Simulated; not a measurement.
# Cs2Rh: structure types compared, part 3 of 4

2 trial structures of Cs2Rh are relaxed, then compared.

DFT PBE, scalar-relativistic, plane waves, PAW. Earlier steps stand in the parts before.

**9. Coarse relaxation (candidate B)**

The input, input.yaml:

```yaml
crystal:
  lattice:
    - [5.2810068479, 0.0, 0.0]
    - [-2.6405034239, 4.5734860879, 0.0]
    - [0.0, 0.0, 4.1692163517]
  atoms:
    - { symbol: Cs, position: [0.3333333333, 0.6666666667, 0.5] }
    - { symbol: Cs, position: [0.6666666667, 0.3333333333, 0.5] }
    - { symbol: Rh, position: [0.0, 0.0, 0.0] }
basis:
  ecutwfc: 420
kpoints:
  mp_grid: { grid: [6, 6, 4] }
hamiltonian:
  xc: pbe
scf:
  occupations: { method: gaussian, width: 0.1 }
  lower_state_search: "off"
output:
  forces: true
  stress: true
  eigenvalues: true
relax:
  adjacent_minimum: "off"
  f_tol: 0.04
  max_steps: 70
  cell: { stress_tol: 0.4 }
```

On the command line:

```bash
$ dft run input.yaml --threads 1 --pin off --max-ram 2560MiB --backend cpu --events-out ev --progress --plain --runs-dir out
```

Log:

```text
Warning: RAYON_NUM_THREADS=1 ignored (pool sized by the plan → 1); use --threads N
Engine: dft, aarch64-unknown-linux-gnu
Pseudopotentials: kind: paw
Pseudopotential: Cs, paw, valence charge 9, recommended cutoff 420 eV (normal), Cs.paw
Pseudopotential: Rh, paw, valence charge 17, recommended cutoff 420 eV (normal), Rh.paw
Functional definition: PBE
  parameter kappa = 0.804
  parameter beta = 0.06672455060314922
  exchange = pbe_x(kappa = kappa, mu = beta*pi^2/3)
  correlation = pbe_c(beta = beta)
Crystal: 3 atoms, lattice volume = 100.697 Å³
Basis set: ecut = 420 eV, 1987 PW (Γ), exchange–correlation on 72×72×60 points (8 copies of the dense FFT grid, shifted against one another)
Bands: 22, of which v1, the nominal top of the filled ones, is band 18 counted from 1 (17 counted from 0)
Symmetry: 24 space group operations
Space group: P6/mmm (ITA 191), of the structure as read, at distance tolerance 4.7e-5 Å
k-points: 21 of 144
Non-local potential: Cs, projectors of the file, l = 0: 3, l = 1: 2, l = 2: 2, l = 3: 2
Non-local potential: Rh, projectors of the file, l = 0: 3, l = 1: 2, l = 2: 2, l = 3: 1
PAW form: soft (Blöchl's): semilocal exchange-correlation on the pseudo side does not see the compensation charge
PAW one-centre angular grid: Cs, 194 points (default); XC on 64 Gauss nodes
PAW one-centre angular grid: Rh, 590 points (default); XC on 64 Gauss nodes
Initial density: superposition of atomic densities (neutral atoms: chi_scale 0, normalization atom), corrected by the library's trained network
Initial wavefunctions: pseudopotential atomic-orbital guess
Functional: x = pbe(κ = 0.804, μ = 0.2195149727645171), c = pbe(β = 0.06672455060314922)
SCF iter   1: F=—  HF=-17740.682024 eV  |F-HF|=—  |Δ(HF+E_count)|=         —  Δρ=1.46e-2  dr2=2.93e-1  ethr=1.77e-3  ⟨swp⟩=6.8  Hψ=2447  notcnv=0
preconditioner: auto → Kerker (q_TF=auto, 2.288 Å⁻¹)  [metal: Δε(μ)=0.045 eV  Ē_g=7.609 eV  σ=0.100 eV  W_gap=0.25  n_scr=20 (ndim 8)  ℏωp=17.7 eV  f_vac=0.000  D(μ)=9.44/eV (n_scr^D=130)]
SCF iter   2: F=—  HF=-17740.649495 eV  |F-HF|=—  |Δ(HF+E_count)|=   3.25e-2  Δρ=6.96e-3  dr2=7.85e-2  ethr=8.37e-4  ⟨swp⟩=1.4  Hψ=639  notcnv=0
SCF iter   3: F=—  HF=-17740.639869 eV  |F-HF|=—  |Δ(HF+E_count)|=   9.63e-3  Δρ=3.42e-3  dr2=8.07e-3  ethr=2.24e-4  ⟨swp⟩=2.0  Hψ=551  notcnv=0
SCF iter   4: F=—  HF=-17740.638431 eV  |F-HF|=—  |Δ(HF+E_count)|=   1.44e-3  Δρ=1.12e-3  dr2=2.10e-3  ethr=2.31e-5  ⟨swp⟩=1.6  Hψ=661  notcnv=0  defer=3
SCF iter   5: F=—  HF=-17740.637966 eV  |F-HF|=—  |Δ(HF+E_count)|=   4.65e-4  Δρ=3.16e-4  dr2=2.42e-4  ethr=5.99e-6  ⟨swp⟩=2.4  Hψ=742  notcnv=0  defer=3
SCF iter   6: F=—  HF=-17740.637969 eV  |F-HF|=—  |Δ(HF+E_count)|=   3.34e-6  Δρ=2.06e-4  dr2=6.28e-5  ethr=6.91e-7  ⟨swp⟩=2.0  Hψ=686  notcnv=0  defer=3
SCF iter   7: F=—  HF=-17740.637961 eV  |F-HF|=—  |Δ(HF+E_count)|=   7.96e-6  Δρ=4.27e-5  dr2=2.12e-6  ethr=1.80e-7  ⟨swp⟩=1.9  Hψ=627  notcnv=0  defer=4
SCF iter   8: F=—  HF=-17740.637961 eV  |F-HF|=—  |Δ(HF+E_count)|=   2.53e-7  Δρ=1.15e-5  dr2=2.04e-7  ethr=6.05e-9  ⟨swp⟩=2.5  Hψ=713  notcnv=0  defer=4
SCF iter   9: F=-17740.637961 eV  HF=-17740.637961 eV  |F-HF|=7.26e-9  |Δ(HF+E_count)|=   1.26e-8  Δρ=3.56e-6  dr2=2.10e-8  ethr=2.86e-10  ⟨swp⟩=6.0  Hψ=1872  notcnv=0
SCF 1 converged in 9 iterations: F = -17740.637961 eV  dr2 = 2.10e-8
relax step   1: F+E_penalty+E_count = -17740.63796118 eV  Δ(F+E_penalty+E_count) = +0.000e0 eV  max|allowed force component| = 3.238e-17 eV/Å  Δτ_max = 0.0000 Å  P = +7.354 GPa  Ω = 100.697 Å³  (9 SCF iters, dr2 threshold 1.00e-7 eV, accepted)
Crystal: 3 atoms, lattice volume = 108.313 Å³
Basis set: ecut = 420 eV, 2113 PW (Γ), exchange–correlation on 72×72×60 points (8 copies of the dense FFT grid, shifted against one another)
Initial density: handed on by an earlier stage of this run
Initial wavefunctions: those handed on with the density
iter 1 solved again at ethr=9.23e-4 eV; its pass at ethr=3.10e-3 eV (dr2=3.23e-1 eV) is discarded
SCF iter   1: F=—  HF=-17741.316717 eV  |F-HF|=—  |Δ(HF+E_count)|=         —  Δρ=1.42e-2  dr2=3.28e-1  ethr=9.23e-4  ⟨swp⟩=1.0  Hψ=3009  notcnv=0
preconditioner: auto → Kerker (q_TF=auto, 2.260 Å⁻¹)  [metal: Δε(μ)=0.013 eV  Ē_g=7.569 eV  σ=0.100 eV  W_gap=0.07  n_scr=20 (ndim 8)  ℏωp=17.1 eV  f_vac=0.000  D(μ)=10.01/eV (n_scr^D=136)]
SCF iter   2: F=—  HF=-17741.292011 eV  |F-HF|=—  |Δ(HF+E_count)|=   2.47e-2  Δρ=6.63e-3  dr2=1.02e-1  ethr=9.23e-4  ⟨swp⟩=1.2  Hψ=467  notcnv=0
SCF iter   3: F=—  HF=-17741.280534 eV  |F-HF|=—  |Δ(HF+E_count)|=   1.15e-2  Δρ=3.75e-3  dr2=1.57e-2  ethr=2.92e-4  ⟨swp⟩=1.4  Hψ=473  notcnv=0
SCF iter   4: F=—  HF=-17741.278304 eV  |F-HF|=—  |Δ(HF+E_count)|=   2.23e-3  Δρ=1.16e-3  dr2=3.29e-3  ethr=4.49e-5  ⟨swp⟩=1.0  Hψ=630  notcnv=0
SCF iter   5: F=—  HF=-17741.277572 eV  |F-HF|=—  |Δ(HF+E_count)|=   7.32e-4  Δρ=4.84e-4  dr2=3.18e-4  ethr=9.39e-6  ⟨swp⟩=2.0  Hψ=567  notcnv=0
SCF iter   6: F=—  HF=-17741.277543 eV  |F-HF|=—  |Δ(HF+E_count)|=   2.86e-5  Δρ=1.14e-4  dr2=1.98e-5  ethr=9.08e-7  ⟨swp⟩=2.1  Hψ=574  notcnv=0
SCF iter   7: F=—  HF=-17741.277515 eV  |F-HF|=—  |Δ(HF+E_count)|=   2.77e-5  Δρ=2.85e-5  dr2=1.12e-6  ethr=5.65e-8  ⟨swp⟩=2.2  Hψ=713  notcnv=0
SCF iter   8: F=-17741.277516 eV  HF=-17741.277516 eV  |F-HF|=3.85e-8  |Δ(HF+E_count)|=   3.56e-7  Δρ=9.32e-6  dr2=8.60e-8  ethr=8.57e-10  ⟨swp⟩=6.8  Hψ=2138  notcnv=0
SCF 2 converged in 8 iterations: F = -17741.277516 eV  dr2 = 8.60e-8
relax step   2: F+E_penalty+E_count = -17741.27751577 eV  Δ(F+E_penalty+E_count) = -6.396e-1 eV  max|allowed force component| = 2.776e-17 eV/Å  Δτ_max = 0.0000 Å  P = +3.427 GPa  Ω = 108.313 Å³  energy of the carried Pulay correction = -4.113e-4 eV  (8 SCF iters, dr2 threshold 3.00e-7 eV, accepted)
Crystal: 3 atoms, lattice volume = 112.838 Å³
Basis set: ecut = 420 eV, 2245 PW (Γ), exchange–correlation on 72×72×60 points (8 copies of the dense FFT grid, shifted against one another)
iter 1 solved again at ethr=3.18e-4 eV; its pass at ethr=3.10e-3 eV (dr2=1.11e-1 eV) is discarded
SCF iter   1: F=—  HF=-17741.691440 eV  |F-HF|=—  |Δ(HF+E_count)|=         —  Δρ=1.24e-2  dr2=1.14e-1  ethr=3.18e-4  ⟨swp⟩=1.0  Hψ=3038  notcnv=0
preconditioner: auto → Kerker (q_TF=auto, 2.245 Å⁻¹)  [metal: Δε(μ)=0.011 eV  Ē_g=7.448 eV  σ=0.100 eV  W_gap=0.06  n_scr=26 (ndim 8)  ℏωp=16.8 eV  f_vac=0.000  D(μ)=6.11/eV (n_scr^D=56)]
SCF iter   2: F=—  HF=-17741.674507 eV  |F-HF|=—  |Δ(HF+E_count)|=   1.69e-2  Δρ=3.71e-3  dr2=1.92e-2  ethr=3.18e-4  ⟨swp⟩=1.1  Hψ=465  notcnv=0
SCF iter   3: F=—  HF=-17741.671758 eV  |F-HF|=—  |Δ(HF+E_count)|=   2.75e-3  Δρ=1.56e-3  dr2=2.54e-3  ethr=5.49e-5  ⟨swp⟩=2.0  Hψ=622  notcnv=0
SCF iter   4: F=—  HF=-17741.671362 eV  |F-HF|=—  |Δ(HF+E_count)|=   3.95e-4  Δρ=1.65e-3  dr2=9.41e-4  ethr=7.27e-6  ⟨swp⟩=2.8  Hψ=849  notcnv=0
SCF iter   5: F=—  HF=-17741.671271 eV  |F-HF|=—  |Δ(HF+E_count)|=   9.20e-5  Δρ=1.01e-3  dr2=4.34e-4  ethr=2.69e-6  ⟨swp⟩=2.3  Hψ=815  notcnv=0
SCF iter   6: F=—  HF=-17741.671238 eV  |F-HF|=—  |Δ(HF+E_count)|=   3.26e-5  Δρ=7.00e-4  dr2=1.63e-4  ethr=1.24e-6  ⟨swp⟩=1.0  Hψ=458  notcnv=0
SCF iter   7: F=—  HF=-17741.671185 eV  |F-HF|=—  |Δ(HF+E_count)|=   5.32e-5  Δρ=1.72e-5  dr2=4.09e-7  ethr=4.67e-7  ⟨swp⟩=1.0  Hψ=458  notcnv=0
SCF iter   8: F=-17741.671185 eV  HF=-17741.671185 eV  |F-HF|=2.65e-8  |Δ(HF+E_count)|=   4.37e-7  Δρ=6.76e-6  dr2=8.22e-8  ethr=8.57e-10  ⟨swp⟩=6.8  Hψ=2422  notcnv=0
SCF 3 converged in 8 iterations: F = -17741.671185 eV  dr2 = 8.22e-8
relax step   3: F+E_penalty+E_count = -17741.67118515 eV  Δ(F+E_penalty+E_count) = -3.937e-1 eV  max|allowed force component| = 3.315e-17 eV/Å  Δτ_max = 0.0000 Å  P = +0.988 GPa  Ω = 112.838 Å³  energy of the carried Pulay correction = -5.941e-4 eV  (8 SCF iters, dr2 threshold 3.00e-7 eV, accepted)
Crystal: 3 atoms, lattice volume = 112.970 Å³
Basis set: ecut = 420 eV, 2161 PW (Γ), exchange–correlation on 72×72×60 points (8 copies of the dense FFT grid, shifted against one another)
iter 1 solved again at ethr=5.29e-5 eV; its pass at ethr=3.10e-3 eV (dr2=1.85e-2 eV) is discarded
SCF iter   1: F=—  HF=-17741.823379 eV  |F-HF|=—  |Δ(HF+E_count)|=         —  Δρ=5.19e-3  dr2=1.80e-2  ethr=5.29e-5  ⟨swp⟩=1.9  Hψ=3102  notcnv=0
preconditioner: auto → Kerker (q_TF=auto, 2.244 Å⁻¹)  [metal: Δε(μ)=0.007 eV  Ē_g=7.413 eV  σ=0.100 eV  W_gap=0.04  n_scr=26 (ndim 8)  ℏωp=16.8 eV  f_vac=0.000  D(μ)=5.54/eV (n_scr^D=56)]
SCF iter   2: F=—  HF=-17741.819732 eV  |F-HF|=—  |Δ(HF+E_count)|=   3.65e-3  Δρ=2.45e-3  dr2=4.93e-3  ethr=5.14e-5  ⟨swp⟩=1.0  Hψ=463  notcnv=0
SCF iter   3: F=—  HF=-17741.818635 eV  |F-HF|=—  |Δ(HF+E_count)|=   1.10e-3  Δρ=5.97e-4  dr2=2.93e-4  ethr=1.41e-5  ⟨swp⟩=2.5  Hψ=823  notcnv=0
SCF iter   4: F=—  HF=-17741.818629 eV  |F-HF|=—  |Δ(HF+E_count)|=   5.77e-6  Δρ=3.02e-4  dr2=4.71e-5  ethr=8.37e-7  ⟨swp⟩=2.4  Hψ=799  notcnv=0
SCF iter   5: F=—  HF=-17741.818625 eV  |F-HF|=—  |Δ(HF+E_count)|=   3.70e-6  Δρ=6.72e-5  dr2=5.64e-6  ethr=1.35e-7  ⟨swp⟩=2.6  Hψ=825  notcnv=0
SCF iter   6: F=—  HF=-17741.818628 eV  |F-HF|=—  |Δ(HF+E_count)|=   2.48e-6  Δρ=4.31e-5  dr2=8.55e-7  ethr=1.61e-8  ⟨swp⟩=2.4  Hψ=772  notcnv=0
SCF iter   7: F=-17741.818628 eV  HF=-17741.818628 eV  |F-HF|=6.65e-8  |Δ(HF+E_count)|=   1.24e-7  Δρ=1.31e-5  dr2=1.33e-7  ethr=8.57e-10  ⟨swp⟩=6.2  Hψ=2161  notcnv=0
SCF 4 converged in 7 iterations: F = -17741.818628 eV  dr2 = 1.33e-7
relax step   4: F+E_penalty+E_count = -17741.81862793 eV  Δ(F+E_penalty+E_count) = -1.474e-1 eV  max|allowed force component| = 2.390e-17 eV/Å  Δτ_max = 0.0000 Å  P = -0.004 GPa  Ω = 112.970 Å³  energy of the carried Pulay correction = -5.386e-4 eV  (7 SCF iters, dr2 threshold 3.00e-7 eV, accepted)
Crystal: 3 atoms, lattice volume = 110.663 Å³
Basis set: ecut = 420 eV, 2165 PW (Γ), exchange–correlation on 72×72×60 points (8 copies of the dense FFT grid, shifted against one another)
iter 1 solved again at ethr=3.86e-4 eV; its pass at ethr=3.10e-3 eV (dr2=1.35e-1 eV) is discarded
SCF iter   1: F=—  HF=-17741.862980 eV  |F-HF|=—  |Δ(HF+E_count)|=         —  Δρ=7.31e-3  dr2=1.34e-1  ethr=3.86e-4  ⟨swp⟩=1.1  Hψ=2877  notcnv=0
preconditioner: auto → Kerker (q_TF=auto, 2.252 Å⁻¹)  [metal: Δε(μ)=0.005 eV  Ē_g=7.419 eV  σ=0.100 eV  W_gap=0.03  n_scr=26 (ndim 8)  ℏωp=16.9 eV  f_vac=0.000  D(μ)=5.79/eV (n_scr^D=56)]
SCF iter   2: F=—  HF=-17741.852720 eV  |F-HF|=—  |Δ(HF+E_count)|=   1.03e-2  Δρ=3.07e-3  dr2=2.68e-2  ethr=3.83e-4  ⟨swp⟩=1.0  Hψ=463  notcnv=0
SCF iter   3: F=—  HF=-17741.849914 eV  |F-HF|=—  |Δ(HF+E_count)|=   2.81e-3  Δρ=6.98e-4  dr2=1.65e-3  ethr=7.65e-5  ⟨swp⟩=1.2  Hψ=469  notcnv=0
SCF iter   4: F=—  HF=-17741.849782 eV  |F-HF|=—  |Δ(HF+E_count)|=   1.32e-4  Δρ=1.93e-4  dr2=5.22e-5  ethr=4.73e-6  ⟨swp⟩=2.5  Hψ=772  notcnv=0
SCF iter   5: F=—  HF=-17741.849751 eV  |F-HF|=—  |Δ(HF+E_count)|=   3.14e-5  Δρ=4.62e-5  dr2=7.03e-6  ethr=1.49e-7  ⟨swp⟩=2.1  Hψ=734  notcnv=0
SCF iter   6: F=—  HF=-17741.849751 eV  |F-HF|=—  |Δ(HF+E_count)|=   4.27e-7  Δρ=1.59e-5  dr2=4.13e-7  ethr=2.01e-8  ⟨swp⟩=2.1  Hψ=710  notcnv=0
SCF iter   7: F=-17741.849751 eV  HF=-17741.849751 eV  |F-HF|=1.24e-9  |Δ(HF+E_count)|=   9.81e-8  Δρ=3.70e-6  dr2=1.84e-8  ethr=8.57e-10  ⟨swp⟩=6.2  Hψ=2084  notcnv=0
SCF 5 converged in 7 iterations: F = -17741.849751 eV  dr2 = 1.84e-8
relax step   5: F+E_penalty+E_count = -17741.84975077 eV  Δ(F+E_penalty+E_count) = -3.112e-2 eV  max|allowed force component| = 2.313e-17 eV/Å  Δτ_max = 0.0000 Å  P = -0.233 GPa  Ω = 110.663 Å³  energy of the carried Pulay correction = -3.532e-4 eV  (7 SCF iters, dr2 threshold 3.00e-7 eV, accepted)
Crystal: 3 atoms, lattice volume = 110.968 Å³
Basis set: ecut = 420 eV, 2189 PW (Γ), exchange–correlation on 72×72×60 points (8 copies of the dense FFT grid, shifted against one another)
iter 1 solved again at ethr=9.13e-6 eV; its pass at ethr=3.10e-3 eV (dr2=3.19e-3 eV) is discarded
SCF iter   1: F=—  HF=-17741.853656 eV  |F-HF|=—  |Δ(HF+E_count)|=         —  Δρ=1.33e-3  dr2=4.18e-3  ethr=9.13e-6  ⟨swp⟩=2.0  Hψ=2873  notcnv=0
preconditioner: auto → Kerker (q_TF=auto, 2.251 Å⁻¹)  [metal: Δε(μ)=0.005 eV  Ē_g=7.445 eV  σ=0.100 eV  W_gap=0.03  n_scr=26 (ndim 8)  ℏωp=16.9 eV  f_vac=0.000  D(μ)=5.57/eV (n_scr^D=56)]
SCF iter   2: F=—  HF=-17741.853232 eV  |F-HF|=—  |Δ(HF+E_count)|=   4.24e-4  Δρ=5.85e-4  dr2=9.33e-4  ethr=9.13e-6  ⟨swp⟩=1.1  Hψ=464  notcnv=0
SCF iter   3: F=—  HF=-17741.853113 eV  |F-HF|=—  |Δ(HF+E_count)|=   1.20e-4  Δρ=1.56e-4  dr2=4.68e-5  ethr=2.66e-6  ⟨swp⟩=2.0  Hψ=542  notcnv=0
SCF iter   4: F=—  HF=-17741.853085 eV  |F-HF|=—  |Δ(HF+E_count)|=   2.72e-5  Δρ=6.38e-5  dr2=6.93e-6  ethr=1.34e-7  ⟨swp⟩=2.2  Hψ=794  notcnv=0
SCF iter   5: F=—  HF=-17741.853086 eV  |F-HF|=—  |Δ(HF+E_count)|=   4.07e-7  Δρ=3.64e-5  dr2=1.90e-6  ethr=1.98e-8  ⟨swp⟩=2.0  Hψ=680  notcnv=0
SCF iter   6: F=-17741.853085 eV  HF=-17741.853085 eV  |F-HF|=3.70e-8  |Δ(HF+E_count)|=   2.13e-7  Δρ=7.32e-6  dr2=8.38e-8  ethr=8.57e-10  ⟨swp⟩=4.1  Hψ=1953  notcnv=0
SCF 6 converged in 6 iterations: F = -17741.853085 eV  dr2 = 8.38e-8
relax step   6: F+E_penalty+E_count = -17741.85308546 eV  Δ(F+E_penalty+E_count) = -3.335e-3 eV  max|allowed force component| = 2.776e-17 eV/Å  Δτ_max = 0.0000 Å  P = -0.155 GPa  Ω = 110.968 Å³  energy of the carried Pulay correction = -3.849e-4 eV  (6 SCF iters, dr2 threshold 3.00e-7 eV, accepted)
Basis set: ecut = 420 eV, 2189 PW (Γ), exchange–correlation on 90×90×48 points (8 copies of the dense FFT grid, shifted against one another)
Initial wavefunctions: pseudopotential atomic-orbital guess (no wavefunctions were taken with the density)
iter 1 solved again at ethr=1.26e-5 eV; its pass at ethr=3.10e-3 eV (dr2=4.43e-3 eV) is discarded
SCF iter   1: F=—  HF=-17741.858483 eV  |F-HF|=—  |Δ(HF+E_count)|=         —  Δρ=1.32e-3  dr2=2.58e-4  ethr=1.26e-5  ⟨swp⟩=2.3  Hψ=3154  notcnv=0
preconditioner: auto → Kerker (q_TF=auto, 2.251 Å⁻¹)  [metal: Δε(μ)=0.005 eV  Ē_g=7.441 eV  σ=0.100 eV  W_gap=0.03  n_scr=26 (ndim 8)  ℏωp=16.9 eV  f_vac=0.000  D(μ)=5.57/eV (n_scr^D=56)]
SCF iter   2: F=—  HF=-17741.865956 eV  |F-HF|=—  |Δ(HF+E_count)|=   7.47e-3  Δρ=6.46e-4  dr2=3.22e-5  ethr=7.38e-7  ⟨swp⟩=2.2  Hψ=685  notcnv=0
SCF iter   3: F=—  HF=-17741.868170 eV  |F-HF|=—  |Δ(HF+E_count)|=   2.21e-3  Δρ=2.52e-4  dr2=8.93e-6  ethr=9.21e-8  ⟨swp⟩=2.1  Hψ=664  notcnv=0
SCF iter   4: F=—  HF=-17741.868495 eV  |F-HF|=—  |Δ(HF+E_count)|=   3.25e-4  Δρ=8.72e-5  dr2=1.03e-6  ethr=2.55e-8  ⟨swp⟩=2.0  Hψ=554  notcnv=0
SCF iter   5: F=—  HF=-17741.868540 eV  |F-HF|=—  |Δ(HF+E_count)|=   4.48e-5  Δρ=1.49e-5  dr2=2.71e-8  ethr=2.95e-9  ⟨swp⟩=2.0  Hψ=690  notcnv=0
SCF iter   6: F=—  HF=-17741.868541 eV  |F-HF|=—  |Δ(HF+E_count)|=   1.35e-6  Δρ=1.84e-6  dr2=1.95e-9  ethr=7.75e-11  ⟨swp⟩=2.0  Hψ=702  notcnv=0
SCF iter   7: F=-17741.868541 eV  HF=-17741.868541 eV  |F-HF|=1.82e-11  |Δ(HF+E_count)|=   1.61e-8  Δρ=2.13e-7  dr2=7.88e-11  ethr=5.49e-12  ⟨swp⟩=4.0  Hψ=1530  notcnv=0
SCF 7 converged in 7 iterations: F = -17741.868541 eV  dr2 = 7.88e-11
relax step   7: F+E_penalty+E_count = -17741.86854103 eV  Δ(F+E_penalty+E_count) = -1.546e-2 eV  max|allowed force component| = 2.776e-17 eV/Å  Δτ_max = 0.0000 Å  P = +0.136 GPa  Ω = 110.968 Å³  stress off target by 3.02e-1 GPa  SCF on the basis re-selected at this cell (its energy is not comparable with the rows above)  (7 SCF iters)
basis re-selected at this cell: Δ(F+E_penalty+E_count) = -1.546e-2 eV, ΔP = +0.292 GPa vs the last step (what re-selecting the basis moved, of the pressure what is left beyond the Pulay correction that the steps carried, after the strain that the cell walked since its last selection, with what the two solves' SCF thresholds leave and, on support functions, any second-order correction that the steps lacked; it is no measure of the basis error at this ecutwfc). The dense FFT grid was sized anew with the basis: this SCF ran on 45×45×24 points, the steps before it on 36×36×30, so part of this shift can come from that change (see relax.cell in the input reference). This SCF's stress stands 3.02e-1 GPa from its target on what of the cell is left free (relax.cell.stress_tol is 4.00e-1 GPa) and its largest allowed force component is 2.78e-17 eV/Å (relax.f_tol is 4.00e-2 eV/Å): within both
SCF converged after 7 iterations
Free energy (F): -17741.868541 eV
Harris-Foulkes:  -17741.868541 eV  (|F-HF|=1.82e-11)
Internal energy: -17741.840690 eV  (E = F + TS)
E sigma→0 (E₀):  -17741.854616 eV
Entropy (-TS):   -0.027851 eV (-9.284 meV/atom)
Fermi energy:    8.386513 eV
--- Per-component energies (eV) ---
  E_band       = -342.172530
  E_kinetic    = 860.591799
  E_local      = -3345.560230  (includes V_loc(G=0)·N_el)
  E_nonlocal   = 421.399866
  E_hartree    = 1283.823710
  E_xc         = -569.102834
  E_vxc        = -529.522674  (∫ρ·V_xc dr)
  E_paw        = -13722.975927  (= ΣΔE_a)
  E_vpaw       = -316.729510  (= ΣTr[D̂ρ^β])
  E_aug_tail   = 0.000892  (compensation charges beyond the density's cutoff)
  E_ewald      = -2670.017966
  E_smearing   = -0.027851  (= −TS)
  E_closure    = 0.000000  (closes the sum)
  Σ components = -17741.868541   (vs F -17741.868541, Δ=0.00e0)
--- Forces (eV/Å), atoms counted from 1 ---
  atom   1  Cs     0.00000000    -0.00000000    -0.00000000
  atom   2  Cs    -0.00000000     0.00000000     0.00000000
  atom   3  Rh    -0.00000000     0.00000000     0.00000000
  max |Σ_I F_I| component: 4.63e-18 eV/Å
--- Stress (GPa, compression-positive) ---
        0.301612      -0.000000      -0.000000
       -0.000000       0.301612       0.000000
       -0.000000       0.000000      -0.193879
  P = ⅓ Tr σ = 0.1364 GPa (1.364 kbar)
--- Band table (eV; the first three rows and the last of 21) ---
  k-point 0: bands = ["-68.1466", "-36.2280", "-35.9878", "-35.9878", "-14.9717", "-14.4306", "-2.3972", "-2.3972", "-0.7995", "-0.7995", "-0.5180", "-0.0726", "6.2440", "7.4203", "8.1152", "8.1152", "8.3804", "8.3804", "10.2445", "10.3290", "10.3290", "11.4782"]
  k-point 1: bands = ["-68.1463", "-36.2368", "-35.9870", "-35.9870", "-14.8060", "-14.2746", "-2.1932", "-2.1932", "-1.9238", "-1.3071", "-0.6352", "-0.6352", "7.2728", "7.9305", "7.9404", "7.9404", "7.9488", "7.9488", "10.8218", "10.8218", "11.2666", "11.2666"]
  k-point 2: bands = ["-68.1459", "-36.2457", "-35.9863", "-35.9863", "-14.6277", "-14.1076", "-3.0131", "-2.3092", "-1.9696", "-1.9696", "-0.4593", "-0.4593", "7.5950", "7.5950", "7.6388", "7.6388", "8.1910", "9.4758", "10.2484", "10.2484", "10.6407", "10.8416"]
  k-point 20: bands = ["-68.1459", "-36.2457", "-35.9863", "-35.9863", "-14.3777", "-14.3777", "-2.6730", "-2.6730", "-2.1965", "-1.2221", "-1.2221", "-0.1111", "7.1563", "7.6832", "7.6832", "8.1343", "8.1343", "9.3547", "9.7908", "9.8372", "9.8372", "12.5397"]
--- Relaxed structure (6 steps of the walk, 6 accepted, 1 SCFs on fresh bases) ---
  F+E_penalty+E_count = -17741.86854103 eV   max|allowed force component| = 2.776e-17 eV/Å   (the final SCF, on the basis selected at the relaxed cell)
  cell:  # Å, volume = 110.9685 Å³
    - [6.03504709946471, -3.298932429768606e-11, -8.881324707592532e-34]
    - [-3.017523549703785, 5.226504101188524, 5.19008596146991e-34]
    - [-7.2992271128829255e-34, 6.83178892338796e-35, 3.5180950727973643]
  atoms:
    - { symbol: Cs, position: [0.33333333333333337, 0.6666666666666666, 0.5] }
    - { symbol: Cs, position: [0.6666666666666667, 0.3333333333333333, 0.5] }
    - { symbol: Rh, position: [3.6659462605378476e-36, 9.357947610704083e-36, 0.0] }
```

It took 22 s on 1 thread of Arm Neoverse V2, shared host; peak memory 0.39 GiB.

The steps of the relaxation:

| step | E - E(step 1) (eV/cell) | largest force component (eV/Å) | pressure (GPa) | volume (Å³) |
| --- | --- | --- | --- | --- |
| 1 | 0.0000 | 0.0000 | 7.35 | 100.70 |
| 2 | -0.6396 | 0.0000 | 3.43 | 108.31 |
| 3 | -1.0332 | 0.0000 | 0.99 | 112.84 |
| 4 | -1.1807 | 0.0000 | 0.00 | 112.97 |
| 5 | -1.2118 | 0.0000 | -0.23 | 110.66 |
| 6 | -1.2151 | 0.0000 | -0.16 | 110.97 |
| 7 | -1.2306 | 0.0000 | 0.14 | 110.97 |

Step 1 is the start. Step 7 repeats the geometry before it on a plane-wave basis chosen anew for that cell, so its energy need not be comparable with the rows above.

|  | before | after | change |
| --- | --- | --- | --- |
| a (Å) | 5.281 | 6.035 | +14.3 % |
| b (Å) | 5.281 | 6.035 | +14.3 % |
| c (Å) | 4.169 | 3.518 | -15.6 % |
| volume (Å³/atom) | 33.57 | 36.99 | +10.2 % |
| shortest distance (Å) | 3.049 | 3.484 | +14.3 % |
| space group (0.01 Å) | P6/mmm | P6/mmm | same |

Forces and stress were held to the start's 24 operations: a distortion of lower symmetry was not tested.

[end of part 3 of 4]
